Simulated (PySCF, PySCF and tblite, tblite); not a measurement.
**nido-B6H10 (I for H, site b on B) (B₆H₉I): a path driven as a shift of bonds, and NMR exchange**

Aim: the barrier and rate of a shift of bonds in nido-B6H10 (I for H, site b on B) (B₆H₉I), and what it does to NMR lines.

Computed with tblite 0.8.0 (tight binding) and PySCF 2.14.0 (DFT, with response routines of our own); each step states its level. Atoms count from 0 throughout.

## (1) The starting structure

16 atoms, charge 0, multiplicity 1; geometry from: force field or distance geometry start.

Bonds of the start (Å): B0–B1 1.82, B0–B4 1.93, B0–B5 1.59, B0–H12 1.35, B0–H6 1.18, B1–B3 1.87, B1–B4 1.76, B1–H12 1.35, B1–H13 1.36, B1–H7 1.18, B2–B3 1.87, B2–B4 1.77, B2–B5 1.82, B2–H15 1.36, B2–H8 1.17, B3–B4 1.78, B3–H13 1.34, B3–H14 1.33, B3–I9 2.18, B4–B5 1.95, B4–H10 1.17, B5–H11 1.18, B5–H15 1.33.

## (2) GFN2-xTB relaxation, start minimum

What the job is given:

```
{"job": {"xc": "GFN2-xTB", "basis": "xTB", "kind": "relax"}, "charge": 0, "multiplicity": 1}
B     -0.865300    -1.425500    -0.056000
B     -1.079900     0.060100     0.964600
B      1.044600     0.432400    -0.919100
B      0.147500     1.367800     0.429000
B      0.596600    -0.345700     0.602200
B      0.297300    -1.212000    -1.114400
H     -1.266300    -2.398800     0.472200
H     -1.646900     0.123300     2.002700
H      2.077800     0.787800    -1.350400
I      0.827400     3.110500     1.553000
H      1.370200    -0.754100     1.374100
H      1.044400    -1.989200    -1.600000
H     -1.830700    -0.485300    -0.015400
H     -1.188300     1.294000     0.394900
H      0.236100     1.559900    -0.888100
H      0.228000    -0.116300    -1.860900
```

Launch:

```console
$ OMP_NUM_THREADS=1 python ens_run.py task.json out
```

One launch serves the whole session.

The log of the run:

```text
step      E/eV     max force
  0    -428.46116    0.874
  1    -428.50046    0.686
  2    -428.56220    0.457
  3    -428.57999    0.397
  4    -428.59593    0.219
  5    -428.60161    0.176
  6    -428.60596    0.140
  7    -428.60915    0.160
  8    -428.61324    0.177
  9    -428.61742    0.162
 10    -428.62098    0.157
 11    -428.62377    0.122
 12    -428.62667    0.148
 13    -428.63011    0.175
 14    -428.63341    0.154
 15    -428.63545    0.107
 16    -428.63640    0.085
 17    -428.63703    0.076
 18    -428.63749    0.056
 19    -428.63774    0.028
 20    -428.63787    0.024
 21    -428.63795    0.022
 22    -428.63802    0.020
 23    -428.63808    0.019
 24    -428.63814    0.017
 25    -428.63819    0.022
 26    -428.63825    0.021
 27    -428.63831    0.019
 28    -428.63839    0.024
 29    -428.63854    0.037
 30    -428.63888    0.079
 31    -428.63998    0.188
 32    -428.63813    0.419
 33    -428.64264    0.242
 34    -428.64564    0.261
 35    -428.63528    0.204
 36    -428.63824    0.101
 37    -428.63776    0.042
 38    -428.63797    0.032
 39    -428.63810    0.024
 40    -428.63813    0.015
 41    -428.63821    0.017
 42    -428.63825    0.019
 43    -428.63829    0.017
 44    -428.63832    0.016
 45    -428.63834    0.011
 46    -428.63835    0.007
 47    -428.63835    0.005
 48    -428.63835    0.004
 49    -428.63836    0.005
 50    -428.63836    0.005
 51    -428.63836    0.004
 52    -428.63836    0.003
 53    -428.65455    0.889
 54    -428.68089    0.617
 55    -428.70088    0.265
 56    -428.70646    0.228
 57    -428.71194    0.188
 58    -428.71502    0.140
 59    -428.71813    0.168
 60    -428.72108    0.185
 61    -428.72463    0.189
 62    -428.72866    0.215
 63    -428.73286    0.219
 64    -428.73626    0.146
 65    -428.73811    0.099
 66    -428.73899    0.084
 67    -428.73974    0.068
 68    -428.74044    0.069
 69    -428.74099    0.062
 70    -428.74131    0.049
 71    -428.74147    0.027
 72    -428.74158    0.023
 73    -428.74168    0.032
 74    -428.74178    0.037
 75    -428.74187    0.027
 76    -428.74195    0.022
 77    -428.74201    0.018
 78    -428.74207    0.020
 79    -428.74212    0.020
 80    -428.74218    0.017
 81    -428.74223    0.019
 82    -428.74227    0.015
 83    -428.74230    0.014
 84    -428.74233    0.010
 85    -428.74235    0.015
 86    -428.74238    0.016
 87    -428.74240    0.012
 88    -428.74242    0.012
 89    -428.74244    0.012
 90    -428.74246    0.017
 91    -428.74248    0.014
 92    -428.74250    0.008
 93    -428.74250    0.007
 94    -428.74251    0.006
 95    -428.74252    0.009
 96    -428.74253    0.010
 97    -428.74254    0.008
 98    -428.74254    0.005
 99    -428.74255    0.005
100    -428.74255    0.006
101    -428.74255    0.007
102    -428.74256    0.006
103    -428.74256    0.003
```

The energy fell by 0.281 eV, and the atoms moved 0.20 Å (root mean square).

## (3) Relaxed scan, to the middle

What the job is given:

```
{"job": {"xc": "GFN2-xTB", "basis": "xTB", "coordinate": [["d", [12, 1], 1], ["d", [12, 4], -1]], "kind": "drive"}, "charge": 0, "multiplicity": 1}
B     -0.823756    -1.420630     0.007562
B     -1.123706     0.027865     0.950252
B      1.107688     0.282416    -0.917826
B      0.063859     1.437034     0.208499
B      0.572752    -0.304418     0.544795
B      0.342427    -1.228741    -1.104043
H     -1.163618    -2.423858     0.518386
H     -1.597170     0.020251     2.025588
H      2.081569     0.763101    -1.351057
I      0.900334     2.826999     1.670755
H      1.326439    -0.556819     1.411880
H      0.966507    -2.055123    -1.659353
H     -1.850140    -0.545590     0.038559
H     -1.222225     1.256008     0.537043
H     -0.133181     2.012063    -0.818211
H      0.273818    -0.120206    -1.849378
```

The log of the run:

```text
point  coordinate     E/eV
  0     -1.042     -428.70682
  1     -0.887     -428.60715
  2     -0.703     -428.48044
  3     -0.521     -428.42544
  4     -0.353     -428.38572
  5     -0.139     -428.59675
  6      0.012     -428.66618
```

The highest point is number 4, 7.4 kcal/mol above the first.

## (4) Relaxed scan, from the middle, back

What the job is given:

```
{"job": {"xc": "GFN2-xTB", "basis": "xTB", "coordinate": [["d", [12, 1], 1], ["d", [12, 4], -1]], "kind": "drive"}, "charge": 0, "multiplicity": 1}
B     -1.044418    -1.303738     0.320679
B     -1.074798     0.073521     1.161997
B      0.878079     0.498199    -1.090742
B     -0.005090     1.297261     0.487706
B      0.615225    -0.362979     0.512606
B      0.178478    -1.229380    -0.857549
H     -1.392837    -2.372509     0.662694
H     -1.384854     0.239756     2.285095
H      2.001958     0.812904    -1.238788
I      0.752260     2.957553     1.666667
H      1.520233    -0.664873     1.199236
H      0.642712    -2.041876    -1.557046
H     -1.164746    -1.142545    -0.968984
H     -1.301842     1.236755     0.477091
H      0.188191     1.627177    -0.732043
H      0.311193     0.360745    -2.132751
```

The log of the run:

```text
point  coordinate     E/eV
  0     -0.109     -428.61554
  1     -0.254     -428.52102
  2     -0.448     -428.49034
  3     -0.602     -428.52599
  4     -0.766     -428.59125
  5     -0.916     -428.68256
  6     -1.048     -428.73584
  7     -1.175     -428.73321
```

The highest point is number 2, 2.9 kcal/mol above the first.

## (5) Relaxed scan, from the middle, on

job is that of step 4.

The log of the run:

```text
point  coordinate     E/eV
  0      0.148     -428.67044
  1      0.276     -428.61893
  2      0.417     -428.51868
  3      0.577     -428.43263
  4      0.724     -428.36602
  5      0.881     -428.34416
  6      1.024     -428.30619
  7      1.164     -428.25156
```

The highest point is number 7, 9.7 kcal/mol above the first.

## (6) Nudged elastic band, leg 1

What the job is given:

```
{"job": {"xc": "GFN2-xTB", "basis": "xTB", "kind": "neb"}, "charge": 0, "multiplicity": 1}
B     -0.841871    -1.483891     0.000471
B     -1.034330    -0.182336     1.082834
B      0.930944     0.478716    -0.975481
B     -0.158158     1.391465     0.410657
B      0.543567    -0.307242     0.568867
B      0.331332    -1.167169    -1.074384
H     -1.221178    -2.528352     0.382239
H     -1.602866    -0.038850     2.094364
H      1.998288     0.808928    -1.339322
I      0.918357     2.836875     1.643942
H      1.414282    -0.533642     1.326623
H      1.070325    -1.936428    -1.569350
H     -1.816037    -0.572743     0.102221
H     -1.280374     1.763843     0.251634
H      0.250705     1.578833    -0.851229
H      0.207310    -0.097473    -1.887208
```

The log of the run:

```text
image   E - E0 / eV
  0       0.0000
  1       0.1257
  2       0.2241
  3       0.2688
  4       0.2555
  5       0.1558
  6       0.0659
```

The highest point is number 3, 6.2 kcal/mol above the first.

## (7) Saddle search, leg 1

What the job is given:

```
{"job": {"xc": "GFN2-xTB", "basis": "xTB", "kind": "saddle"}, "charge": 0, "multiplicity": 1}
B     -0.959737    -1.303884     0.110630
B     -0.959213    -0.022748     1.194342
B      0.938892     0.515620    -1.005547
B     -0.038414     1.327356     0.465499
B      0.594928    -0.351238     0.521631
B      0.375251    -1.166575    -0.964434
H     -1.227717    -2.384649     0.503745
H     -1.416222     0.137260     2.257262
H      2.001309     0.895884    -1.334262
I      0.841436     2.972813     1.583676
H      1.414855    -0.732526     1.273333
H      0.910701    -2.006482    -1.575748
H     -1.684831    -0.848539    -0.728929
H     -1.263558     1.400022     0.446274
H      0.181820     1.575275    -0.817606
H      0.290499    -0.007591    -1.929867
```

The log of the run:

```text
step      E/eV     max force
  0    -428.47377   0.0383
  1    -428.47591   0.0368
  2    -428.47174   0.1781
  3    -428.47543   0.0243
  4    -428.47424   0.0640
  5    -428.47505   0.0129
  6    -428.47448   0.0121
  7    -428.47428   0.0340
  8    -428.47432   0.0073
  9    -428.47428   0.0054
 10    -428.47428   0.0000
lowest wavenumbers (cm-1): -229.8 128.9 141.1 214.2 283.2 327.9
```

Point group C1; 1 imaginary mode, 230i cm⁻¹, carried by H12, B0, B1. It was not shown to link both ends.

## (8) Saddle search, leg 1

What the job is given:

```
{"job": {"xc": "GFN2-xTB", "basis": "xTB", "kind": "saddle"}, "charge": 0, "multiplicity": 1}
B     -0.940997    -1.336123     0.073445
B     -0.920437    -0.110731     1.247562
B      0.920850     0.516205    -1.005689
B     -0.109902     1.358822     0.469805
B      0.561152    -0.338915     0.525426
B      0.392574    -1.161651    -0.986701
H     -1.216696    -2.424703     0.436078
H     -1.450827     0.063348     2.268964
H      1.979030     0.895318    -1.347905
I      0.949581     2.920730     1.556575
H      1.391915    -0.682262     1.287102
H      1.016444    -1.986296    -1.533582
H     -1.731931    -0.787864    -0.640735
H     -1.283370     1.604605     0.396739
H      0.170739     1.547506    -0.838845
H      0.271875    -0.077990    -1.908238
```

The log of the run:

```text
step      E/eV     max force
  0    -428.49034   0.2010
  1    -428.48909   0.0656
  2    -428.47694   0.1600
  3    -428.48703   0.0520
  4    -428.48286   0.0435
  5    -428.47879   0.0504
  6    -428.47425   0.0842
  7    -428.47320   0.1687
  8    -428.47558   0.0212
  9    -428.47485   0.0260
 10    -428.47415   0.0479
 11    -428.47428   0.0010
lowest wavenumbers (cm-1): -231.2 129.0 141.2 214.3 283.6 328.0
```

Point group C1; 1 imaginary mode, 231i cm⁻¹, carried by H12, B0, B1. It was not shown to link both ends.

## (9) DFT refinement, start: PBE0-D3(BJ)/def2-SVP

What the job is given:

```
{"job": {"xc": "PBE0", "basis": "def2-SVP", "kind": "refine"}, "charge": 0, "multiplicity": 1}
B     -0.841871    -1.483891     0.000471
B     -1.034330    -0.182336     1.082834
B      0.930944     0.478716    -0.975481
B     -0.158158     1.391465     0.410657
B      0.543567    -0.307242     0.568867
B      0.331332    -1.167169    -1.074384
H     -1.221178    -2.528352     0.382239
H     -1.602866    -0.038850     2.094364
H      1.998288     0.808928    -1.339322
I      0.918357     2.836875     1.643942
H      1.414282    -0.533642     1.326623
H      1.070325    -1.936428    -1.569350
H     -1.816037    -0.572743     0.102221
H     -1.280374     1.763843     0.251634
H      0.250705     1.578833    -0.851229
H      0.207310    -0.097473    -1.887208
```

The log of the run:

```text
step      E/eV     max force
  0    -12297.20462   1.9255
  1    -12297.53844   0.8577
  2    -12297.67864   0.6384
  3    -12297.79837   0.6753
  4    -12297.92130   0.6313
  5    -12297.99394   0.2795
  6    -12298.01843   0.5427
  7    -12298.01731   0.6131
  8    -12298.04739   0.2152
  9    -12298.04951   0.3253
 10    -12298.05242   0.2283
 11    -12298.05468   0.0977
 12    -12298.05538   0.0689
 13    -12298.05558   0.0365
 14    -12298.05572   0.0109
```

It took 4.2 min on 1 thread of AMD EPYC 7B13, shared host; peak memory 0.63 GiB.

The energy fell by 0.851 eV, and the atoms moved 0.20 Å (root mean square).

**DFT refinement, saddle of leg 1: PBE0-D3(BJ)/def2-SVP**

What the job is given:

```
{"job": {"xc": "PBE0", "basis": "def2-SVP", "kind": "refine"}, "charge": 0, "multiplicity": 1}
B     -0.987205    -1.272129     0.128253
B     -0.996133     0.007336     1.183603
B      0.930594     0.539094    -0.988932
B     -0.003195     1.309524     0.477352
B      0.605415    -0.355512     0.525146
B      0.369121    -1.149020    -0.956501
H     -1.251549    -2.361514     0.498701
H     -1.392743     0.141999     2.277123
H      1.983425     0.930921    -1.333472
I      0.861237     2.991960     1.545438
H      1.413202    -0.752646     1.280279
H      0.869329    -2.012361    -1.563202
H     -1.589073    -0.890954    -0.842517
H     -1.250213     1.331806     0.510341
H      0.135737     1.569776    -0.831480
H      0.302052    -0.028281    -1.910132
```

The log of the run:

```text
step      E/eV     max force
  0    -12297.24911   1.5120
  1    -12297.51265   0.7092
  2    -12297.60113   0.4953
  3    -12297.58807   0.5491
  4    -12297.60282   0.4577
  5    -12297.61723   0.4841
  6    -12297.62084   0.5073
  7    -12297.60583   0.5052
  8    -12297.64671   0.2727
  9    -12297.64581   0.2194
 10    -12297.65082   0.1162
 11    -12297.62369   0.5469
 12    -12297.65171   0.0397
 13    -12297.65168   0.0397
 14    -12297.65175   0.0267
 15    -12297.65174   0.0065
```

It took 4.5 min on 1 thread of AMD EPYC 7B13, shared host; peak memory 0.63 GiB.

The energy fell by 0.403 eV, and the atoms moved 0.14 Å (root mean square).

## (10) DFT refinement, end: PBE0-D3(BJ)/def2-SVP

What the job is given:

```
{"job": {"xc": "PBE0", "basis": "def2-SVP", "kind": "refine"}, "charge": 0, "multiplicity": 1}
B     -1.049469    -1.290923     0.321729
B     -1.075482     0.085198     1.175439
B      0.873162     0.502452    -1.093501
B     -0.011578     1.301887     0.484210
B      0.597590    -0.368342     0.500039
B      0.178631    -1.237585    -0.863080
H     -1.409259    -2.358659     0.655332
H     -1.372078     0.235086     2.303890
H      1.995833     0.829761    -1.222736
I      0.787374     2.949565     1.652015
H      1.502627    -0.662074     1.190531
H      0.664968    -2.055973    -1.540866
H     -1.125412    -1.160027    -1.002863
H     -1.309695     1.252889     0.498737
H      0.164302     1.625978    -0.738115
H      0.326501     0.365068    -2.146141
```

The log of the run:

```text
step      E/eV     max force
  0    -12297.29829   2.0071
  1    -12297.62176   0.8555
  2    -12297.77072   0.6628
  3    -12297.91366   0.7189
  4    -12298.01816   0.4992
  5    -12298.06776   0.5794
  6    -12298.08949   0.4066
  7    -12298.08024   0.6523
  8    -12298.10133   0.2164
  9    -12298.09786   0.4100
 10    -12298.10464   0.0664
 11    -12298.10406   0.1758
 12    -12298.10506   0.0169
 13    -12298.10508   0.0251
 14    -12298.10512   0.0057
```

Wall time 4 min (1 thread of AMD EPYC 7B13, shared host); peak memory 0.63 GiB.

The energy fell by 0.807 eV, and the atoms moved 0.18 Å (root mean square).

## (11) Shieldings, start: PBE/def2-TZVP+pcSseg-1

What the job is given:

```
{"job": {"kind": "nmr", "xc": "PBE", "basis": {"default": "pcSseg-1", "I": "def2-TZVP"}, "pop": false}, "charge": 0, "multiplicity": 1}
B     -0.826296    -1.409596     0.032879
B     -1.071638     0.014323     0.993887
B      0.977050     0.470529    -0.919194
B      0.090323     1.266755     0.428311
B      0.582291    -0.407904     0.556572
B      0.363185    -1.144799    -1.078087
H     -1.261134    -2.419995     0.513317
H     -1.652734     0.117757     2.036125
H      1.990184     0.928626    -1.364815
I      0.785841     2.950918     1.568996
H      1.406572    -0.744555     1.359212
H      1.082194    -1.898128    -1.675148
H     -1.801579    -0.485667    -0.019730
H     -1.224131     1.262590     0.416297
H      0.131945     1.563421    -0.851185
H      0.138220    -0.053740    -1.830559
```

The log of the run:

```text
coarse grid: 61360 points
cycle   1  E = -447.5340194799  dE = -3.685e+01  |g| = 4.331e+00  |ddm| = 1.996e+01
cycle   2  E = -315.9712974535  dE =  1.316e+02  |g| = 1.212e+01  |ddm| = 8.905e+01
cycle   3  E = -449.6158264491  dE = -1.336e+02  |g| = 2.122e+00  |ddm| = 8.922e+01
cycle   4  E = -444.4162817961  dE =  5.200e+00  |g| = 4.046e+00  |ddm| = 1.281e+01
cycle   5  E = -451.8304098431  dE = -7.414e+00  |g| = 5.780e-01  |ddm| = 5.423e+00
cycle   6  E = -451.8348389663  dE = -4.429e-03  |g| = 5.755e-01  |ddm| = 1.667e+00
cycle   7  E = -451.9323410698  dE = -9.750e-02  |g| = 1.985e-01  |ddm| = 1.102e+00
cycle   8  E = -451.9401841776  dE = -7.843e-03  |g| = 1.301e-01  |ddm| = 3.065e-01
cycle   9  E = -451.9440962659  dE = -3.912e-03  |g| = 2.817e-02  |ddm| = 1.994e-01
cycle  10  E = -451.9442762942  dE = -1.800e-04  |g| = 1.290e-02  |ddm| = 4.896e-02
cycle  11  E = -451.9443362655  dE = -5.997e-05  |g| = 2.372e-03  |ddm| = 2.236e-02
cycle  12  E = -451.9443377773  dE = -1.512e-06  |g| = 1.054e-03  |ddm| = 5.871e-03
final grid: 129640 points
cycle  13  E = -451.9441889431  dE =  2.724e-07  |g| = 1.839e-03  |ddm| = 8.005e-03
cycle  14  E = -451.9441870190  dE =  1.924e-06  |g| = 3.309e-03  |ddm| = 6.366e-03
cycle  15  E = -451.9441897950  dE = -2.776e-06  |g| = 3.088e-04  |ddm| = 3.969e-03
cycle  16  E = -451.9441898190  dE = -2.397e-08  |g| = 7.409e-05  |ddm| = 4.499e-04
cycle  17  E = -451.9441898206  dE = -1.583e-09  |g| = 1.654e-05  |ddm| = 9.613e-05
cycle  18  E = -451.9441898206  dE = -7.628e-11  |g| = 3.463e-06  |ddm| = 2.588e-05
converged SCF energy = -451.9441898206

GIAO shielding tensors (ppm)
atom      isotropic    diamagn.    paramagn.     s11        s22        s33       span
  0 B       78.581     200.173    -121.592     34.724     61.859    139.161    104.437
  1 B       82.818     201.783    -118.964     37.218     89.119    122.118     84.901
  2 B       82.818     201.834    -119.016     37.158     89.216    122.079     84.921
  3 B       98.195     196.012     -97.817     77.548     82.625    134.412     56.863
  4 B      150.963     205.358     -54.395    138.551    148.484    165.854     27.303
  5 B       78.516     200.158    -121.642     34.625     61.748    139.177    104.552
  6 H       26.229      29.167      -2.938     24.060     25.630     28.997      4.937
  7 H       26.151      28.851      -2.699     21.663     27.165     29.626      7.963
  8 H       26.150      28.926      -2.776     21.648     27.180     29.622      7.975
  9 I          nan         nan         nan        nan        nan        nan        nan
 10 H       31.544      29.157       2.387     25.249     28.160     41.223     15.974
 11 H       26.224      29.198      -2.974     24.056     25.628     28.988      4.932
 12 H       32.901      31.490       1.411     25.637     34.028     39.038     13.401
 13 H       29.171      29.437      -0.267     24.733     28.051     34.729      9.996
 14 H       29.182      29.515      -0.334     24.715     28.060     34.769     10.053
 15 H       32.907      31.546       1.361     25.645     34.032     39.044     13.399
```

Run time: 50 s. Hardware: 1 thread of AMD EPYC 7B13, shared host; peak memory 0.75 GiB.

This run: HOMO -6.30 eV, LUMO -2.45 eV; dipole 2.22 D.

(Continued in part 2 of 2.)
